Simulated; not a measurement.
# CaCdF4: the cell at several levels of theory, part 3 of 3

The system is CaCdF4 built on the fluorite host prototype, a generated structure that needn't be the ground state.

Plane waves.

### 4 Relaxation with PBEsol

The cell of step 2 is the starting point.

File input.yaml:

```yaml
crystal:
  lattice:
    - [3.8878539341, 0.0, 0.0]
    - [0.0, 3.8878539341, 0.0]
    - [0.0, 0.0, 5.4968171526]
  atoms:
    - { symbol: Ca, position: [0.0, 0.0, 0.0] }
    - { symbol: F, position: [0.0, 0.5, 0.7503700941] }
    - { symbol: F, position: [0.0, 0.5, 0.2496299059] }
    - { symbol: Cd, position: [0.5, 0.5, 0.5] }
    - { symbol: F, position: [0.5, 0.0, 0.2496299059] }
    - { symbol: F, position: [0.5, 0.0, 0.7503700941] }
kpoints:
  mp_grid: { grid: [6, 6, 4] }
hamiltonian:
  xc: pbesol
scf:
  occupations: { method: fermi_dirac, width: 0.02 }
relax:
  f_tol: 0.005
  cell: {}
output:
  write_density: true
  write_potential: true
  elf: true
  volumetric_format: npy
```

Started as:

```sh
dft run input.yaml --threads 4 --pin off --max-ram 6451MiB --backend cpu --events-out ev --progress --plain --runs-dir out
```

The program printed:

```text
Warning: RAYON_NUM_THREADS=4 ignored (pool sized by the plan → 4); use --threads N
[... 5 set-up lines as earlier in the session ...]
Functional definition: PBEsol
  exchange = pbesol_x
  correlation = pbesol_c
Crystal: 6 atoms, lattice volume = 83.087 Å³
Basis set: ecut = 420 eV, 1659 PW (Γ), exchange–correlation on 54×54×80 points (8 copies of the dense FFT grid, shifted against one another)
Bands: 35, of which v1, the nominal top of the filled ones, is band 29 counted from 1 (28 counted from 0)
[... 2 set-up lines as earlier in the session ...]
k-points: 30 of 144
[... 4 set-up lines as earlier in the session ...]
PAW frozen core: Ca, regenerated for the run's functional, and the local potential with it (the file was generated under x = pbe(κ = 0.804, μ = 0.2195149727645171), c = pbe(β = 0.06672455060314922))
PAW frozen core: F, regenerated for the run's functional, and the local potential with it (the file was generated under x = pbe(κ = 0.804, μ = 0.2195149727645171), c = pbe(β = 0.06672455060314922))
PAW frozen core: Cd, regenerated for the run's functional, and the local potential with it (the file was generated under x = pbe(κ = 0.804, μ = 0.2195149727645171), c = pbe(β = 0.06672455060314922))
[... 5 set-up lines as earlier in the session ...]
Functional: x = pbesol(κ = 0.804, μ = 0.12345679012345678), c = pbesol(β = 0.046)
SCF iter   1: F=—  HF=-13186.712363 eV  |F-HF|=—  |Δ(HF+E_count)|=         —  Δρ=1.53e-2  dr2=1.27e-1  ethr=1.77e-3  ⟨swp⟩=8.1  Hψ=4795  notcnv=0
preconditioner: auto → Resta (q_TF=auto, 2.570 Å⁻¹)  ε∞=4.2  [insulator: Δε(μ)=3.754 eV  Ē_g=15.842 eV  σ=0.020 eV  W_gap=1.00  n_scr=28 (ndim 8)  ℏωp=28.2 eV  f_vac=0.135  D(μ)=0.00/eV (n_scr^D=0)  ε∞_Penn≈4.2]
SCF iter   2: F=—  HF=-13186.676275 eV  |F-HF|=—  |Δ(HF+E_count)|=   3.61e-2  Δρ=2.83e-3  dr2=2.71e-3  ethr=2.19e-4  ⟨swp⟩=2.1  Hψ=2063  notcnv=0  defer=42
SCF iter   3: F=—  HF=-13186.675896 eV  |F-HF|=—  |Δ(HF+E_count)|=   3.79e-4  Δρ=1.09e-3  dr2=6.56e-4  ethr=4.67e-6  ⟨swp⟩=2.9  Hψ=1851  notcnv=0  defer=42
SCF iter   4: F=—  HF=-13186.675927 eV  |F-HF|=—  |Δ(HF+E_count)|=   3.06e-5  Δρ=3.39e-4  dr2=7.21e-5  ethr=1.13e-6  ⟨swp⟩=2.8  Hψ=1782  notcnv=0  defer=42
SCF iter   5: F=—  HF=-13186.675851 eV  |F-HF|=—  |Δ(HF+E_count)|=   7.55e-5  Δρ=5.73e-5  dr2=3.44e-6  ethr=1.24e-7  ⟨swp⟩=3.0  Hψ=2015  notcnv=0  defer=42
SCF iter   6: F=—  HF=-13186.675856 eV  |F-HF|=—  |Δ(HF+E_count)|=   4.60e-6  Δρ=1.55e-5  dr2=3.06e-7  ethr=5.92e-9  ⟨swp⟩=2.0  Hψ=1415  notcnv=0  defer=42
SCF iter   7: F=-13186.675857 eV  HF=-13186.675857 eV  |F-HF|=5.97e-8  |Δ(HF+E_count)|=   9.48e-7  Δρ=3.98e-6  dr2=1.66e-8  ethr=1.72e-10  ⟨swp⟩=8.2  Hψ=6372  notcnv=0
SCF 1 converged in 7 iterations: F = -13186.675857 eV  dr2 = 1.66e-8
relax step   1: F+E_penalty+E_count = -13186.67585700 eV  Δ(F+E_penalty+E_count) = +0.000e0 eV  max|allowed force component| = 4.905e-2 eV/Å  Δτ_max = 0.0000 Å  P = -4.411 GPa  Ω = 83.087 Å³  (7 SCF iters, dr2 threshold 1.00e-7 eV, accepted)
Crystal: 6 atoms, lattice volume = 79.129 Å³
Basis set: ecut = 420 eV, 1523 PW (Γ), exchange–correlation on 54×54×80 points (8 copies of the dense FFT grid, shifted against one another)
[... 2 set-up lines as earlier in the session ...]
iter 1 solved again at ethr=6.07e-5 eV; its pass at ethr=3.10e-3 eV (dr2=3.52e-2 eV) is discarded
SCF iter   1: F=—  HF=-13186.761251 eV  |F-HF|=—  |Δ(HF+E_count)|=         —  Δρ=5.51e-3  dr2=3.49e-2  ethr=6.07e-5  ⟨swp⟩=1.3  Hψ=4730  notcnv=0
preconditioner: auto → Resta (q_TF=auto, 2.591 Å⁻¹)  ε∞=4.2  [insulator: Δε(μ)=4.069 eV  Ē_g=16.135 eV  σ=0.020 eV  W_gap=1.00  n_scr=20 (ndim 8)  ℏωp=28.9 eV  f_vac=0.120  D(μ)=0.00/eV (n_scr^D=0)  ε∞_Penn≈4.2]
SCF iter   2: F=—  HF=-13186.750119 eV  |F-HF|=—  |Δ(HF+E_count)|=   1.11e-2  Δρ=2.94e-3  dr2=6.99e-3  ethr=6.01e-5  ⟨swp⟩=2.3  Hψ=1772  notcnv=0
SCF iter   3: F=—  HF=-13186.747810 eV  |F-HF|=—  |Δ(HF+E_count)|=   2.31e-3  Δρ=1.14e-3  dr2=1.58e-3  ethr=1.21e-5  ⟨swp⟩=2.9  Hψ=2095  notcnv=0  defer=44
SCF iter   4: F=—  HF=-13186.747543 eV  |F-HF|=—  |Δ(HF+E_count)|=   2.66e-4  Δρ=3.96e-4  dr2=1.44e-4  ethr=2.72e-6  ⟨swp⟩=2.0  Hψ=1653  notcnv=0  defer=44
SCF iter   5: F=—  HF=-13186.747518 eV  |F-HF|=—  |Δ(HF+E_count)|=   2.51e-5  Δρ=1.56e-4  dr2=2.03e-5  ethr=2.48e-7  ⟨swp⟩=2.0  Hψ=1470  notcnv=0  defer=44
SCF iter   6: F=—  HF=-13186.747559 eV  |F-HF|=—  |Δ(HF+E_count)|=   4.05e-5  Δρ=4.07e-5  dr2=1.60e-6  ethr=3.50e-8  ⟨swp⟩=2.2  Hψ=1530  notcnv=0  defer=44
SCF iter   7: F=-13186.747565 eV  HF=-13186.747565 eV  |F-HF|=2.79e-7  |Δ(HF+E_count)|=   5.84e-6  Δρ=9.36e-6  dr2=6.32e-8  ethr=1.03e-9  ⟨swp⟩=8.9  Hψ=6800  notcnv=0
SCF 2 converged in 7 iterations: F = -13186.747565 eV  dr2 = 6.32e-8
relax step   2: F+E_penalty+E_count = -13186.74756498 eV  Δ(F+E_penalty+E_count) = -7.171e-2 eV  max|allowed force component| = 4.565e-2 eV/Å  Δτ_max = 0.0071 Å  P = +0.116 GPa  Ω = 79.129 Å³  energy of the carried Pulay correction = +1.627e-2 eV  (7 SCF iters, dr2 threshold 6.00e-7 eV, accepted)
Crystal: 6 atoms, lattice volume = 79.193 Å³
iter 1 solved again at ethr=5.52e-7 eV; its pass at ethr=3.10e-3 eV (dr2=3.20e-4 eV) is discarded
SCF iter   1: F=—  HF=-13186.747890 eV  |F-HF|=—  |Δ(HF+E_count)|=         —  Δρ=9.00e-4  dr2=3.44e-4  ethr=5.52e-7  ⟨swp⟩=2.0  Hψ=3939  notcnv=0
preconditioner: auto → Resta (q_TF=auto, 2.590 Å⁻¹)  ε∞=4.2  [insulator: Δε(μ)=4.126 eV  Ē_g=16.212 eV  σ=0.020 eV  W_gap=1.00  n_scr=20 (ndim 8)  ℏωp=28.9 eV  f_vac=0.128  D(μ)=0.00/eV (n_scr^D=0)  ε∞_Penn≈4.2]
SCF iter   2: F=—  HF=-13186.747781 eV  |F-HF|=—  |Δ(HF+E_count)|=   1.08e-4  Δρ=4.25e-4  dr2=7.79e-5  ethr=5.52e-7  ⟨swp⟩=2.6  Hψ=1580  notcnv=0
SCF iter   3: F=—  HF=-13186.747658 eV  |F-HF|=—  |Δ(HF+E_count)|=   1.23e-4  Δρ=6.67e-5  dr2=1.46e-6  ethr=1.34e-7  ⟨swp⟩=2.0  Hψ=1581  notcnv=0
SCF iter   4: F=—  HF=-13186.747658 eV  |F-HF|=—  |Δ(HF+E_count)|=   1.41e-7  Δρ=2.56e-5  dr2=2.97e-7  ethr=2.25e-10  ⟨swp⟩=8.4  Hψ=6628  notcnv=0
SCF iter   5: F=-13186.747658 eV  HF=-13186.747658 eV  |F-HF|=1.82e-9  |Δ(HF+E_count)|=   1.68e-8  Δρ=8.82e-6  dr2=5.18e-8  ethr=2.25e-10  ⟨swp⟩=7.8  Hψ=5937  notcnv=0
SCF 3 converged in 5 iterations: F = -13186.747658 eV  dr2 = 5.18e-8
relax step   3: F+E_penalty+E_count = -13186.74765826 eV  Δ(F+E_penalty+E_count) = -9.328e-5 eV  max|allowed force component| = 1.669e-2 eV/Å  Δτ_max = 0.0059 Å  P = +0.006 GPa  Ω = 79.193 Å³  energy of the carried Pulay correction = +1.600e-2 eV  (5 SCF iters, dr2 threshold 1.30e-7 eV, accepted)
Crystal: 6 atoms, lattice volume = 79.206 Å³
iter 1 solved again at ethr=3.75e-8 eV; its pass at ethr=3.10e-3 eV (dr2=2.18e-5 eV) is discarded
SCF iter   1: F=—  HF=-13186.747748 eV  |F-HF|=—  |Δ(HF+E_count)|=         —  Δρ=2.43e-4  dr2=2.37e-5  ethr=3.75e-8  ⟨swp⟩=2.0  Hψ=3893  notcnv=0
preconditioner: auto → Resta (q_TF=auto, 2.590 Å⁻¹)  ε∞=4.2  [insulator: Δε(μ)=4.133 eV  Ē_g=16.208 eV  σ=0.020 eV  W_gap=1.00  n_scr=20 (ndim 8)  ℏωp=28.9 eV  f_vac=0.128  D(μ)=0.00/eV (n_scr^D=0)  ε∞_Penn≈4.2]
SCF iter   2: F=—  HF=-13186.747674 eV  |F-HF|=—  |Δ(HF+E_count)|=   7.47e-5  Δρ=1.15e-4  dr2=5.09e-6  ethr=3.75e-8  ⟨swp⟩=2.1  Hψ=1384  notcnv=0
SCF iter   3: F=—  HF=-13186.747656 eV  |F-HF|=—  |Δ(HF+E_count)|=   1.74e-5  Δρ=2.75e-5  dr2=2.81e-7  ethr=8.78e-9  ⟨swp⟩=2.0  Hψ=1602  notcnv=0
SCF iter   4: F=—  HF=-13186.747656 eV  |F-HF|=—  |Δ(HF+E_count)|=   5.74e-8  Δρ=9.03e-6  dr2=2.28e-8  ethr=4.85e-10  ⟨swp⟩=2.0  Hψ=1752  notcnv=0
SCF iter   5: F=-13186.747656 eV  HF=-13186.747656 eV  |F-HF|=9.55e-10  |Δ(HF+E_count)|=   2.32e-9  Δρ=1.43e-6  dr2=2.05e-9  ethr=3.00e-11  ⟨swp⟩=6.5  Hψ=5388  notcnv=0
SCF 4 converged in 5 iterations: F = -13186.747656 eV  dr2 = 2.05e-9
relax step   4: F+E_penalty+E_count = -13186.74765617 eV  Δ(F+E_penalty+E_count) = +2.094e-6 eV  max|allowed force component| = 2.751e-5 eV/Å  Δτ_max = 0.0016 Å  P = -0.004 GPa  Ω = 79.206 Å³  energy of the carried Pulay correction = +1.594e-2 eV  (5 SCF iters, dr2 threshold 1.74e-8 eV, accepted)
[... 1 set-up line as earlier in the session ...]
iter 1 solved again at ethr=7.62e-8 eV; its pass at ethr=3.10e-3 eV (dr2=4.42e-5 eV) is discarded
SCF iter   1: F=—  HF=-13186.736014 eV  |F-HF|=—  |Δ(HF+E_count)|=         —  Δρ=4.52e-4  dr2=2.33e-5  ethr=7.62e-8  ⟨swp⟩=3.0  Hψ=7746  notcnv=0
preconditioner: auto → Resta (q_TF=auto, 2.590 Å⁻¹)  ε∞=4.2  [insulator: Δε(μ)=4.132 eV  Ē_g=16.208 eV  σ=0.020 eV  W_gap=1.00  n_scr=20 (ndim 8)  ℏωp=28.9 eV  f_vac=0.128  D(μ)=0.00/eV (n_scr^D=0)  ε∞_Penn≈4.2]
SCF iter   2: F=—  HF=-13186.735950 eV  |F-HF|=—  |Δ(HF+E_count)|=   6.32e-5  Δρ=1.96e-4  dr2=5.93e-6  ethr=4.01e-8  ⟨swp⟩=2.0  Hψ=1770  notcnv=0
SCF iter   3: F=—  HF=-13186.735946 eV  |F-HF|=—  |Δ(HF+E_count)|=   4.34e-6  Δρ=8.10e-5  dr2=6.57e-7  ethr=1.02e-8  ⟨swp⟩=2.0  Hψ=1211  notcnv=0
SCF iter   4: F=—  HF=-13186.735937 eV  |F-HF|=—  |Δ(HF+E_count)|=   9.07e-6  Δρ=2.30e-6  dr2=1.30e-9  ethr=1.13e-9  ⟨swp⟩=2.0  Hψ=1770  notcnv=0
SCF iter   5: F=—  HF=-13186.735937 eV  |F-HF|=—  |Δ(HF+E_count)|=   1.57e-9  Δρ=7.18e-7  dr2=1.81e-10  ethr=1.00e-12  ⟨swp⟩=6.0  Hψ=5132  notcnv=0
SCF iter   6: F=-13186.735937 eV  HF=-13186.735937 eV  |F-HF|=4.37e-11  |Δ(HF+E_count)|=  3.13e-10  Δρ=1.34e-7  dr2=2.26e-11  ethr=1.00e-12  ⟨swp⟩=5.4  Hψ=4446  notcnv=0
SCF 5 converged in 6 iterations: F = -13186.735937 eV  dr2 = 2.26e-11
relax step   5: F+E_penalty+E_count = -13186.73593703 eV  Δ(F+E_penalty+E_count) = +1.172e-2 eV  max|allowed force component| = 1.477e-4 eV/Å  Δτ_max = 0.0000 Å  P = -0.323 GPa  Ω = 79.206 Å³  stress off target by 3.26e-1 GPa  SCF on the basis re-selected at this cell (its energy is not comparable with the rows above)  (6 SCF iters)
basis re-selected at this cell: Δ(F+E_penalty+E_count) = +1.172e-2 eV, ΔP = -0.320 GPa vs the last step (what re-selecting the basis moved, of the pressure what is left beyond the Pulay correction that the steps carried, after the strain that the cell walked since its last selection, with what the two solves' SCF thresholds leave and, on support functions, any second-order correction that the steps lacked; it is no measure of the basis error at this ecutwfc). This SCF's stress stands 3.26e-1 GPa from its target on what of the cell is left free (relax.cell.stress_tol is 5.00e-2 GPa) and its largest allowed force component is 1.48e-4 eV/Å (relax.f_tol is 5.00e-3 eV/Å): not within both, so this SCF does not close the relaxation
Crystal: 6 atoms, lattice volume = 78.964 Å³
iter 1 solved again at ethr=2.70e-7 eV; its pass at ethr=3.10e-3 eV (dr2=1.57e-4 eV) is discarded
SCF iter   1: F=—  HF=-13186.737325 eV  |F-HF|=—  |Δ(HF+E_count)|=         —  Δρ=3.32e-4  dr2=1.31e-4  ethr=2.70e-7  ⟨swp⟩=2.0  Hψ=4543  notcnv=0
preconditioner: auto → Resta (q_TF=auto, 2.592 Å⁻¹)  ε∞=4.2  [insulator: Δε(μ)=4.139 eV  Ē_g=16.221 eV  σ=0.020 eV  W_gap=1.00  n_scr=20 (ndim 8)  ℏωp=29.0 eV  f_vac=0.127  D(μ)=0.00/eV (n_scr^D=0)  ε∞_Penn≈4.2]
SCF iter   2: F=—  HF=-13186.737204 eV  |F-HF|=—  |Δ(HF+E_count)|=   1.21e-4  Δρ=1.81e-4  dr2=2.70e-5  ethr=2.26e-7  ⟨swp⟩=2.1  Hψ=1500  notcnv=0
SCF iter   3: F=—  HF=-13186.737195 eV  |F-HF|=—  |Δ(HF+E_count)|=   8.55e-6  Δρ=7.16e-5  dr2=6.19e-6  ethr=4.65e-8  ⟨swp⟩=2.7  Hψ=1830  notcnv=0
SCF iter   4: F=—  HF=-13186.737194 eV  |F-HF|=—  |Δ(HF+E_count)|=   8.66e-7  Δρ=2.49e-5  dr2=5.72e-7  ethr=1.07e-8  ⟨swp⟩=2.0  Hψ=1513  notcnv=0
SCF iter   5: F=-13186.737195 eV  HF=-13186.737195 eV  |F-HF|=1.66e-7  |Δ(HF+E_count)|=   3.33e-7  Δρ=9.81e-6  dr2=8.06e-8  ethr=4.59e-10  ⟨swp⟩=7.8  Hψ=6240  notcnv=0
SCF 6 converged in 5 iterations: F = -13186.737195 eV  dr2 = 8.06e-8
relax step   6: F+E_penalty+E_count = -13186.73719499 eV  Δ(F+E_penalty+E_count) = -1.258e-3 eV  max|allowed force component| = 6.298e-5 eV/Å  Δτ_max = 0.0002 Å  P = -0.015 GPa  Ω = 78.964 Å³  energy of the carried Pulay correction = +1.002e-3 eV  (5 SCF iters, dr2 threshold 2.66e-7 eV, accepted)
iter 1 solved again at ethr=6.65e-8 eV; its pass at ethr=3.10e-3 eV (dr2=3.85e-5 eV) is discarded
SCF iter   1: F=—  HF=-13186.736192 eV  |F-HF|=—  |Δ(HF+E_count)|=         —  Δρ=4.30e-5  dr2=2.80e-7  ethr=6.65e-8  ⟨swp⟩=3.1  Hψ=7769  notcnv=0
preconditioner: auto → Resta (q_TF=auto, 2.592 Å⁻¹)  ε∞=4.2  [insulator: Δε(μ)=4.144 eV  Ē_g=16.226 eV  σ=0.020 eV  W_gap=1.00  n_scr=20 (ndim 8)  ℏωp=29.0 eV  f_vac=0.127  D(μ)=0.00/eV (n_scr^D=0)  ε∞_Penn≈4.2]
SCF iter   2: F=—  HF=-13186.736111 eV  |F-HF|=—  |Δ(HF+E_count)|=   8.05e-5  Δρ=1.87e-5  dr2=9.67e-8  ethr=4.83e-10  ⟨swp⟩=2.0  Hψ=1770  notcnv=0
SCF iter   3: F=—  HF=-13186.736111 eV  |F-HF|=—  |Δ(HF+E_count)|=   9.23e-8  Δρ=7.38e-6  dr2=1.99e-8  ethr=1.67e-10  ⟨swp⟩=2.0  Hψ=1327  notcnv=0
SCF iter   4: F=—  HF=-13186.736112 eV  |F-HF|=—  |Δ(HF+E_count)|=   4.11e-8  Δρ=1.54e-6  dr2=2.83e-9  ethr=3.43e-11  ⟨swp⟩=2.0  Hψ=1437  notcnv=0
SCF iter   5: F=—  HF=-13186.736112 eV  |F-HF|=—  |Δ(HF+E_count)|=   1.01e-8  Δρ=3.63e-7  dr2=6.34e-11  ethr=4.88e-12  ⟨swp⟩=2.0  Hψ=1688  notcnv=0
SCF iter   6: F=-13186.736112 eV  HF=-13186.736112 eV  |F-HF|=5.46e-12  |Δ(HF+E_count)|=  1.13e-10  Δρ=1.21e-7  dr2=3.57e-12  ethr=1.00e-12  ⟨swp⟩=5.1  Hψ=4390  notcnv=0
SCF 7 converged in 6 iterations: F = -13186.736112 eV  dr2 = 3.57e-12
relax step   7: F+E_penalty+E_count = -13186.73611152 eV  Δ(F+E_penalty+E_count) = +1.083e-3 eV  max|allowed force component| = 4.104e-5 eV/Å  Δτ_max = 0.0000 Å  P = -0.031 GPa  Ω = 78.964 Å³  stress off target by 3.51e-2 GPa  SCF on the basis re-selected at this cell (its energy is not comparable with the rows above)  (6 SCF iters)
basis re-selected at this cell: Δ(F+E_penalty+E_count) = +1.083e-3 eV, ΔP = -0.016 GPa vs the last step (what re-selecting the basis moved, of the pressure what is left beyond the Pulay correction that the steps carried, after the strain that the cell walked since its last selection, with what the two solves' SCF thresholds leave and, on support functions, any second-order correction that the steps lacked; it is no measure of the basis error at this ecutwfc). This SCF's stress stands 3.51e-2 GPa from its target on what of the cell is left free (relax.cell.stress_tol is 5.00e-2 GPa) and its largest allowed force component is 4.10e-5 eV/Å (relax.f_tol is 5.00e-3 eV/Å): within both
SCF converged after 6 iterations
Free energy (F): -13186.736112 eV
Harris-Foulkes:  -13186.736112 eV  (|F-HF|=5.46e-12)
Internal energy: -13186.736112 eV  (E = F + TS)
E sigma→0 (E₀):  -13186.736112 eV
Fermi energy:    7.143850 eV
--- Per-component energies (eV) ---
  E_band       = -679.903351
  E_kinetic    = 1609.495818
  E_local      = -6311.976538  (includes V_loc(G=0)·N_el)
  E_nonlocal   = 399.954196
  E_hartree    = 2646.568150
  E_xc         = -625.876631
  E_vxc        = -797.138977  (∫ρ·V_xc dr)
  E_paw        = -5628.828792  (= ΣΔE_a)
  E_vpaw       = -873.382289  (= ΣTr[D̂ρ^β])
  E_aug_tail   = 0.008097  (compensation charges beyond the density's cutoff)
  E_ewald      = -5276.710937
  E_core_change = 0.630525  (= ΣΔE_core)
  E_smearing   = -0.000000  (= −TS)
  E_closure    = -0.000000  (closes the sum)
  Σ components = -13186.736112   (vs F -13186.736112, Δ=0.00e0)
--- Forces (eV/Å), atoms counted from 1 ---
  atom   1  Ca    -0.00000000    -0.00000000     0.00000000
  atom   2  F      0.00000000     0.00000000     0.00004104
  atom   3  F      0.00000000     0.00000000    -0.00004104
  atom   4  Cd     0.00000000     0.00000000     0.00000000
  atom   5  F      0.00000000     0.00000000    -0.00004104
  atom   6  F      0.00000000     0.00000000     0.00004104
  max |Σ_I F_I| component: 1.63e-19 eV/Å
--- Stress (GPa, compression-positive) ---
       -0.035085       0.000000       0.000000
        0.000000      -0.035085       0.000000
        0.000000       0.000000      -0.021822
  P = ⅓ Tr σ = -0.0307 GPa (-0.307 kbar)
--- Band table (eV; the first three rows and the last of 30) ---
  k-point 0: bands = ["-93.2537", "-54.3955", "-54.3862", "-54.3862", "-30.9771", "-15.4284", "-15.3915", "-14.8094", "-14.4562", "-12.0967", "-12.0967", "-11.6368", "-0.1939", "-0.1939", "-0.0242", "0.0736", "0.6955", "1.8945", "2.4695", "2.4695", "3.3067", "3.3067", "3.6573", "4.2292", "4.2673", "4.2673", "4.5967", "4.8824", "4.8824", "9.2134", "13.2426", "14.3835", "15.1833", "15.2890", "15.9483"]
  k-point 1: bands = ["-93.2537", "-54.3955", "-54.3863", "-54.3863", "-30.9770", "-15.5520", "-15.2582", "-14.7601", "-14.5102", "-12.0966", "-12.0966", "-11.6544", "-0.1881", "-0.1881", "0.0664", "0.1751", "0.6957", "2.0918", "2.3428", "2.3428", "3.5118", "3.5118", "3.5263", "3.7060", "4.2415", "4.2415", "4.5905", "4.8249", "4.8249", "9.7445", "13.1829", "14.0830", "14.3800", "15.2624", "15.9016"]
  k-point 2: bands = ["-93.2537", "-54.3955", "-54.3862", "-54.3862", "-30.9769", "-15.6076", "-15.1928", "-14.6470", "-14.6278", "-12.0965", "-12.0965", "-11.6720", "-0.1822", "-0.1822", "0.1639", "0.2768", "0.6958", "2.2440", "2.2440", "2.6731", "2.8312", "3.3901", "3.7319", "3.7319", "4.1723", "4.1723", "4.5863", "4.7686", "4.7686", "10.4251", "12.5079", "13.9177", "14.3765", "15.3410", "15.8576"]
  k-point 29: bands = ["-93.2536", "-54.3952", "-54.3874", "-54.3874", "-30.9494", "-15.2881", "-15.2881", "-14.9449", "-14.9449", "-12.1452", "-11.6830", "-11.6830", "0.1710", "0.3460", "0.3951", "0.5775", "0.5775", "1.5412", "1.6027", "2.2914", "3.0834", "3.0834", "3.1385", "3.9579", "3.9579", "4.3343", "4.4714", "4.5363", "5.0695", "12.9284", "13.1135", "14.3689", "14.3689", "14.5798", "15.7473"]
--- Relaxed structure (5 steps of the walk, 5 accepted, 2 SCFs on fresh bases) ---
  F+E_penalty+E_count = -13186.73611152 eV   max|allowed force component| = 4.104e-5 eV/Å   (the final SCF, on the basis selected at the relaxed cell)
  cell:  # Å, volume = 78.9642 Å³
    - [3.822422723493975, 4.289895477362891e-35, 0.0]
    - [4.289895477362891e-35, 3.822422723493975, 0.0]
    - [0.0, 0.0, 5.4044670565460855]
  atoms:
    - { symbol: Ca, position: [-1.5528718640559868e-35, -7.2564105797008725e-37, 2.6298908195692256e-20] }
    - { symbol: F, position: [-8.949573048297743e-36, 0.5, 0.7498949387906689] }
    - { symbol: F, position: [-8.949573048297743e-36, 0.5, 0.2501050612093312] }
    - { symbol: Cd, position: [0.5, 0.5, 0.5] }
    - { symbol: F, position: [0.5, 2.418803526566954e-37, 0.2501050612093312] }
    - { symbol: F, position: [0.5, -1.4512821159401763e-37, 0.7498949387906689] }
```

It took 3.3 s on 4 threads of AMD EPYC 9R45 (Zen 5), shared host; peak memory 0.51 GiB.

Ionic steps:

```
step  energy change (meV/atom)  largest force (eV/Å)  pressure (GPa)  volume (Å³/atom)
   1                       0.0                0.0490           -4.41            13.848
   2                     -12.0                0.0457            0.12            13.188
   3                     -12.0                0.0167            0.01            13.199
   4                     -12.0                0.0000            0.00            13.201
   5                     -10.0                0.0001           -0.32            13.201
   6                     -10.2                0.0001           -0.01            13.161
   7                     -10.0                0.0000           -0.03            13.161
```

Steps 5, 7 solve the same cell on a plane-wave basis chosen anew, so the energy can jump there without a move.

The table lists every geometry solved, with passes on a fresh basis, whose energies don't compare exactly with the rows above.

```
                       before   after   change
                a (Å)   3.888   3.822  -1.68 %
                c (Å)   5.497   5.404  -1.68 %
     volume (Å³/atom)  13.848  13.161  -4.96 %
shortest distance (Å)   2.379   2.340  -1.65 %
          space group  P4/mmm  P4/mmm     same
```

Density in a lattice plane of the grid's cell (edges 3.82 and 5.40 Å, at 0.000 of the third edge), which holds Ca and F.

Ten even steps from '0' (0.01 e/Å³) to '9' (13.98 e/Å³):
```
4320000000000023
2210000000000012
0000000121000000
0000002464200000
0000003797300000
0000002464200000
0000000121000000
0000000000000000
0000000000000000
0000000000000000
0000000000000000
0000000000000000
0000000121000000
0000002464200000
0000003797300000
0000002464200000
0000000121000000
2210000000000012
4320000000000023
4421000000000124
```
Columns run along the first of these edges and rows up along the second, over one cell in 16 and 20 even steps from the bottom left corner. Atoms in the plane (fractional): Ca at (1.00, 0.00), F at (0.50, 0.25), F at (0.50, 0.75).

ELF in the same plane.

Ten even steps from '0' (0.00) to '9' (0.85):
```
9998301222103899
9995115787511599
8851158999851158
3210389878983012
0001699747996100
0002689878986200
0001478999874100
0000246777642000
0000011222110000
0000000000000000
0000011222110000
0000246777642000
0001478999874100
0002689878986200
0001699747996100
3210389878983012
8851158999851158
9995115787511599
9998301222103899
8999500000005999
```
Columns run along the first of these edges and rows up along the second, over one cell in 16 and 20 even steps from the bottom left corner. Atoms in the plane (fractional): Ca at (1.00, 0.00), F at (0.50, 0.25), F at (0.50, 0.75).

Both are smooth fields of the valence electrons: close to the nuclei they are not physical.

Outside the cores ELF peaks at 0.82 in the shell around F, 0.5 Å from F.

### 5 The cells side by side

This closing draws on all 3 parts.

| level | a (Å) | c (Å) | volume (Å³/atom) | space group | SCF geometries |
| --- | --- | --- | --- | --- | --- |
| PBE | 3.888 | 5.497 | 13.848 | P4/mmm | 8 |
| r2SCAN | 3.829 | 5.415 | 13.229 | P4/mmm | 5 |
| PBEsol | 3.822 | 5.404 | 13.161 | P4/mmm | 7 |

In words: From the start to the first minimum the volume moved by +13.2 %. The volume runs from PBEsol (least) to PBE (most), a spread of 5.2 %, or 1.7 % in length if all axes shared it alike.
